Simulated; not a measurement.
# C3H11Cl3OSiSn: the cost of one run

Computed with an electronic-structure code, Gaussian basis. Level: PBE0-D4, def2-SVP first, then def2-TZVP.

142 further runs of the same task are left out: 142 set aside as unsound or not needed.

### Step 1. Starting geometry

The guess: 20 atoms, charge 0, spin multiplicity 1.

Atoms are counted from 1 here; the program's logs count them from 0.

Bond lengths: Si1–H2 1.583 Å, Si1–Cl3 2.058 Å, Si1–Cl4 2.141 Å, Si1–Cl5 2.089 Å, Si1–O7 1.673 Å, Sn6–C8 2.225 Å, Sn6–C9 2.214 Å, Sn6–C10 2.225 Å, O7–H11 0.959 Å, C8–H12 1.087 Å, C8–H13 1.086 Å, C8–H14 1.086 Å, C9–H15 1.086 Å, C9–H16 1.086 Å, C9–H17 1.086 Å, C10–H18 1.086 Å, C10–H19 1.087 Å, C10–H20 1.087 Å. Angles: H2–Si1–Cl3 88.5°, H2–Si1–Cl4 175.9°, H2–Si1–Cl5 87.7°, H2–Si1–O7 82.6°, Cl3–Si1–Cl4 94.1°, Cl3–Si1–Cl5 124.5°, Cl3–Si1–O7 126.7°, Cl4–Si1–Cl5 93.4°, Cl4–Si1–O7 93.3°, Cl5–Si1–O7 107.6°, C8–Sn6–C9 118.1°, C8–Sn6–C10 118.1°, C9–Sn6–C10 115.9°, Si1–O7–H11 116.4°, Sn6–C8–H12 109.0°, Sn6–C8–H13 108.7°, Sn6–C8–H14 109.2°, H12–C8–H13 109.7° and more.

Coordinates:

```xyz
20
C3H11Cl3OSiSn
Si   -1.4086    1.2456   -1.5323
H     0.0928    0.7438   -1.5452
Cl   -0.9793    2.4068   -3.1768
Cl   -3.4217    1.9546   -1.3659
Cl   -1.9894   -0.7591   -1.6190
Sn    0.6071   -0.4943    0.4319
O    -1.0499    1.5999    0.0626
C     2.0730    1.0520    1.0715
C    -0.9729   -1.0903    1.8639
C     1.3011   -2.0811   -0.9651
H    -1.7173    2.0841    0.5530
H     2.6487    1.3720    0.2066
H     1.5290    1.8978    1.4821
H     2.7334    0.6286    1.8220
H    -1.1804   -0.2658    2.5400
H    -1.8639   -1.3492    1.2994
H    -0.6203   -1.9536    2.4204
H     1.7819   -2.8637   -0.3864
H     0.4329   -2.4742   -1.4870
H     2.0037   -1.6540   -1.6759
```

Distances that are to change: Si1–O7 1.67 Å, H2–Sn6 2.39 Å, Si1–H2 1.58 Å, Sn6–O7 2.70 Å.

### Step 2. Constrained relaxation of the guess

hold/in.yaml

```yaml
crystal:
  periodic: [false, false, false]
  atoms:
    - {symbol: Si, position_ang: [-1.408600, 1.245600, -1.532300]}
    - {symbol: H, position_ang: [0.092800, 0.743800, -1.545200]}
    - {symbol: Cl, position_ang: [-0.979300, 2.406800, -3.176800]}
    - {symbol: Cl, position_ang: [-3.421700, 1.954600, -1.365900]}
    - {symbol: Cl, position_ang: [-1.989400, -0.759100, -1.619000]}
    - {symbol: Sn, position_ang: [0.607100, -0.494300, 0.431900]}
    - {symbol: O, position_ang: [-1.049900, 1.599900, 0.062600]}
    - {symbol: C, position_ang: [2.073000, 1.052000, 1.071500]}
    - {symbol: C, position_ang: [-0.972900, -1.090300, 1.863900]}
    - {symbol: C, position_ang: [1.301100, -2.081100, -0.965100]}
    - {symbol: H, position_ang: [-1.717300, 2.084100, 0.553000]}
    - {symbol: H, position_ang: [2.648700, 1.372000, 0.206600]}
    - {symbol: H, position_ang: [1.529000, 1.897800, 1.482100]}
    - {symbol: H, position_ang: [2.733400, 0.628600, 1.822000]}
    - {symbol: H, position_ang: [-1.180400, -0.265800, 2.540000]}
    - {symbol: H, position_ang: [-1.863900, -1.349200, 1.299400]}
    - {symbol: H, position_ang: [-0.620300, -1.953600, 2.420400]}
    - {symbol: H, position_ang: [1.781900, -2.863700, -0.386400]}
    - {symbol: H, position_ang: [0.432900, -2.474200, -1.487000]}
    - {symbol: H, position_ang: [2.003700, -1.654000, -1.675900]}
basis:
  gaussian: {orbitals: def2-SVP}
hamiltonian: {xc: pbe0, dispersion: d4}
relax: {f_tol: 0.04, max_steps: 150, escape_saddle: false, constraints: [{distance: [0, 6]}, {distance: [1, 5]}, {distance: [0, 1]}, {distance: [5, 6]}]}
```

Command:

```console
> dft run in.yaml --threads 11 --pin off --events-out ev --progress --plain --max-ram 174080MiB --backend cuda --devices 0, --max-vram 75GiB
```

What time and memory should one allow on 1 × NVIDIA H100 with 11 threads of AMD EPYC 7R13, shared host?

About 7 s, with a peak of 1.1 GiB on the host.
